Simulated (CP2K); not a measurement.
# CH4ClFSi (SMILES C[SiH](F)Cl): MNDO

Aim: the vertical singlet–triplet gap of CH4ClFSi at MNDO, from 2 runs. 

The calculation is run with CP2K 2026.2.

3 further runs of the same task are left out: 3 set aside as unsound or not needed.

### Step 1. The molecule

CH4ClFSi: 8 atoms, total charge 0, spin state singlet. As SMILES, `C[SiH](F)Cl`. Geometry: relaxed at PBE0-D4/def2-TZVP.

Bond lengths: C1–Si2 1.843 Å, Si2–F3 1.594 Å, Si2–Cl4 2.046 Å, C1–H5 1.093 Å, C1–H6 1.092 Å, C1–H7 1.092 Å, Si2–H8 1.477 Å. Some angles: C1–Si2–F3 109.4°, C1–Si2–Cl4 110.3°, F3–Si2–Cl4 107.6°, C1–Si2–H8 114.2°, F3–Si2–H8 107.4°, Cl4–Si2–H8 107.7°, Si2–C1–H5 110.3°, Si2–C1–H6 110.4°, Si2–C1–H7 110.5°, H5–C1–H6 108.5°.

### Step 2. Energy and gradient at MNDO

Contents of molecule.xyz:

```xyz
8

C     -0.276700     0.958300     0.083800
Si     0.364000    -0.761800    -0.084200
F      0.846000    -1.290000     1.340200
Cl    -1.120000    -2.010100    -0.735500
H      0.509800     1.621300     0.453200
H     -0.620600     1.332800    -0.882900
H     -1.115000     0.988300     0.783200
H      1.504600    -0.895900    -1.013600
```

Contents of run.inp:

```
&GLOBAL
  PROJECT run
  RUN_TYPE ENERGY_FORCE
  PRINT_LEVEL MEDIUM
&END GLOBAL

&FORCE_EVAL
  METHOD QS
  &DFT
    &QS
      METHOD MNDO
      EPS_DEFAULT 1.0E-10
      &SE
        &COULOMB
          CUTOFF [angstrom] 50
          RC_RANGE [angstrom] 0
        &END COULOMB
        &EXCHANGE
          CUTOFF [angstrom] 50
          RC_RANGE [angstrom] 0
        &END EXCHANGE
      &END SE
    &END QS
    &POISSON
      PERIODIC NONE
      POISSON_SOLVER ANALYTIC
    &END POISSON
    &SCF
      SCF_GUESS ATOMIC
      EPS_SCF 1.0E-07
      MAX_SCF 150
      ADDED_MOS 8
      &DIAGONALIZATION
        ALGORITHM STANDARD
      &END DIAGONALIZATION
      &MIXING
        METHOD DIRECT_P_MIXING
        ALPHA 0.4
      &END MIXING
    &END SCF
    &PRINT
      &MOMENTS
        PERIODIC F
        REFERENCE COM
        MAX_MOMENT 1
      &END MOMENTS
      &MO ON
        ENERGIES T
        OCCUPATION_NUMBERS T
        NDIGITS 6
        &EACH
          QS_SCF 0
        &END EACH
        ADD_LAST NUMERIC
      &END MO
      &HIRSHFELD OFF
      &END HIRSHFELD
    &END PRINT
  &END DFT
  &SUBSYS
    &CELL
      ABC 18.6 19.6 18.4
      PERIODIC NONE
    &END CELL
    &TOPOLOGY
      COORD_FILE_NAME molecule.xyz
      COORD_FILE_FORMAT XYZ
      &CENTER_COORDINATES
      &END CENTER_COORDINATES
    &END TOPOLOGY
  &END SUBSYS
  &PRINT
    &FORCES ON
    &END FORCES
  &END PRINT
&END FORCE_EVAL
```

On the command line:

```sh
$ OMP_NUM_THREADS=1 cp2k.psmp -i run.inp -o run.out
```

The log of the run:

```text
CP2K| version string:                                       CP2K version 2026.2
[...]
 GLOBAL| Method name                                                        CP2K
[...]
 GLOBAL| Run type                                                   ENERGY_FORCE
[...]
 *** WARNING in qs_environment.F:2210 :: More added MOs requested than     ***
 *** available. The full set of unoccupied MOs will be used. Use           ***
 *** 'ADDED_MOS -1' to always use all available MOs and to get rid of this ***
[...]
                             - Atoms:                                          8
[...]
                             - Spherical basis functions:                     20
[...]
 Number of electrons:                                                         26
[...]
     1 P_Mix/Diag. 0.40E+00    0.0     0.76326073       -36.2526576008 -3.63E+01
[...]
    21 DIIS/Diag.  0.29E-07    0.0     0.00000005       -40.8055864424  0.00E+00
  *** SCF run converged in    21 steps ***
  Core-core repulsion energy [eV]:                           1481.67965892875213
  Core Hamiltonian energy [eV]:                             -1851.23302222756797
  Two-electron integral energy [eV]:                        -1481.64622575433054
  Electronic energy [eV]:                                   -2592.05613510473313
  Total energy [eV]:                                        -1110.37647617598122
  Atomic reference energy [eV]:                              1103.99100473921681
  Heat of formation [kcal/mol]:                              -147.25248116352032
[...]
 SE_DIPOLE| Moment [Debye]         -1.34278230      -2.40131519       0.45105357
 SE_DIPOLE| Derivative [a.u.]       0.00000000       0.00000000       0.00000000
 ENERGY| Total FORCE_EVAL ( QS ) energy [hartree]            -40.805586442398003
 FORCES| Atomic forces [hartree/bohr]
 FORCES|   Atom     x               y               z               |f|
 FORCES|      1  1.01079457E-02 -2.86992577E-02 -3.55074822E-03   3.06337359E-02
 FORCES|      2  4.29808830E-02  2.43516709E-02 -4.31843118E-03   4.95883961E-02
 FORCES|      3 -1.52751327E-03  1.47339895E-03 -3.56994670E-03   4.15315792E-03
 FORCES|      4 -1.92943523E-02 -1.59556357E-02 -9.47949370E-03   2.67715360E-02
 FORCES|      5  5.20241671E-03  7.25317242E-03  2.91831531E-03   9.39096449E-03
 FORCES|      6 -3.20140115E-03  5.13794392E-03 -7.47442000E-03   9.61844017E-03
 FORCES|      7 -7.67995180E-03  3.06267220E-03  6.09721900E-03   1.02731543E-02
 FORCES|      8 -2.65880269E-02  3.37603504E-03  1.93775055E-02   3.30727759E-02
 FORCES| Sum    -2.77555756E-16  3.88578059E-16  2.77555756E-16
 FORCES| Total atomic force                                       5.52328981E-16
[...]
```

It took 0.46 s on 1 thread of Arm Neoverse N1, shared host; peak memory 0.14 GiB.

### Step 3. The triplet at the same level

molecule.xyz is that of step 2.

Contents of gas.inp:

```
&GLOBAL
  PROJECT_NAME gas
  RUN_TYPE ENERGY_FORCE
  PRINT_LEVEL MEDIUM
&END GLOBAL
&FORCE_EVAL
  METHOD QUICKSTEP
  &DFT
    MULTIPLICITY 3
    LSD T
    ! Quickstep
    &QS
      METHOD MNDO
      EPS_DEFAULT 1.0E-10
      &SE
        &COULOMB
          CUTOFF [angstrom] 50
          RC_RANGE [angstrom] 0
        &END COULOMB
        &EXCHANGE
          CUTOFF [angstrom] 50
          RC_RANGE [angstrom] 0
        &END EXCHANGE
      &END SE
    &END QS
    &POISSON
      PERIODIC NONE
      POISSON_SOLVER ANALYTIC
    &END POISSON
    ! SCF settings
    &SCF
      SCF_GUESS ATOMIC
      EPS_SCF 1.0E-07
      MAX_SCF 40
      &OT
        MINIMIZER DIIS
        PRECONDITIONER FULL_ALL
      &END OT
      &OUTER_SCF
        EPS_SCF 1.0E-07
        MAX_SCF 5
      &END OUTER_SCF
    &END SCF
    &PRINT
      &MOMENTS
        PERIODIC F
        REFERENCE COM
        MAX_MOMENT 1
      &END MOMENTS
      &MO_CUBES
        NLUMO 5
        NHOMO -1
        WRITE_CUBE F
      &END MO_CUBES
      &HIRSHFELD OFF
      &END HIRSHFELD
    &END PRINT
  &END DFT
  ! atoms, cell and kinds
  &SUBSYS
    &CELL
      ABC 18.6 19.6 18.4
      PERIODIC NONE
    &END CELL
    &TOPOLOGY
      COORD_FILE_NAME molecule.xyz
      COORD_FILE_FORMAT XYZ
      &CENTER_COORDINATES
      &END CENTER_COORDINATES
    &END TOPOLOGY
  &END SUBSYS
  ! extra output
  &PRINT
    &FORCES ON
    &END FORCES
  &END PRINT
&END FORCE_EVAL
```

On the command line:

```sh
$ OMP_NUM_THREADS=1 cp2k.psmp -i gas.inp > gas.out 2>&1
```

The log of the run:

```text
CP2K| version string:                                       CP2K version 2026.2
[...]
 GLOBAL| Method name                                                        CP2K
[...]
 GLOBAL| Run type                                                   ENERGY_FORCE
[...]
                             - Atoms:                                          8
[...]
                             - Spherical basis functions:                     20
[...]
 Number of electrons:                                                         14
[...]
     1 OT DIIS     0.15E+00    0.0     0.17513030       -37.0731191245 -3.71E+01
[...]
     5 OT DIIS     0.15E+00    0.0     0.00000008       -40.6256770666 -6.17E-11
  *** SCF run converged in     5 steps ***
  Core-core repulsion energy [eV]:                           1481.67965892875213
  Core Hamiltonian energy [eV]:                             -1820.87408284737307
  Two-electron integral energy [eV]:                        -1532.57293834784105
  Electronic energy [eV]:                                   -2587.16055202129382
  Total energy [eV]:                                        -1105.48089309254169
  Atomic reference energy [eV]:                              1103.99100473921681
  Heat of formation [kcal/mol]:                               -34.35764435818819
[...]
 SE_DIPOLE| Moment [Debye]          0.80767541      -0.76302980       1.72984587
 SE_DIPOLE| Derivative [a.u.]       0.00000000       0.00000000       0.00000000
 *** WARNING in qs_scf_post_se.F:140 :: Printing of MO cube files not ***
 *** implemented for Semi-Empirical method.                           ***
 ENERGY| Total FORCE_EVAL ( QS ) energy [hartree]            -40.625677066735079
 FORCES| Atomic forces [hartree/bohr]
 FORCES|   Atom     x               y               z               |f|
 FORCES|      1  9.85327930E-03 -1.34217072E-02 -3.34513525E-03   1.69829110E-02
 FORCES|      2  4.04926743E-02  2.54452155E-02  4.25907765E-03   4.80130754E-02
 FORCES|      3  5.36443429E-03  2.40184457E-03  4.26868990E-03   7.26413973E-03
 FORCES|      4 -3.40496717E-02 -2.99290037E-02 -1.99659701E-02   4.95354960E-02
 FORCES|      5  6.63843881E-03  6.16747176E-03  3.19979931E-03   9.60964584E-03
 FORCES|      6 -2.64205942E-03  3.46674009E-03 -8.23112446E-03   9.31397738E-03
 FORCES|      7 -7.09646502E-03  5.25880083E-04  6.39644957E-03   9.56822516E-03
 FORCES|      8 -1.85606306E-02  5.34355882E-03  1.34182134E-02   2.35180585E-02
 FORCES| Sum     1.94289029E-16  3.01841885E-16  3.05311332E-16
 FORCES| Total atomic force                                       4.71244904E-16
[...]
```

It took 3.3 s on 1 thread of Arm Neoverse N1, shared host; peak memory 0.14 GiB.

### Step 4. Results

Level: MNDO.

```
                                          quantity            value
                             singlet: total energy     -40.80559 Eh
                            singlet: dipole moment           2.79 D
                              singlet: HOMO energy        -11.86 eV
                              singlet: LUMO energy          0.06 eV
                            singlet: HOMO–LUMO gap         11.92 eV
singlet: heat of formation at this unrelaxed shape  -147.3 kcal/mol
                 singlet: largest force on an atom       2.550 eV/Å
                             triplet: total energy     -40.62568 Eh
                            triplet: dipole moment           2.06 D
triplet: heat of formation at this unrelaxed shape   -34.4 kcal/mol
                 triplet: largest force on an atom       2.547 eV/Å
  vertical energy of the triplet above the singlet         4.896 eV
```

At this shape the triplet lies 4.90 eV (113 kcal/mol) above the singlet. The largest force (singlet) is 2.55 eV/Å: the shape isn't a stationary point for this species at this level.
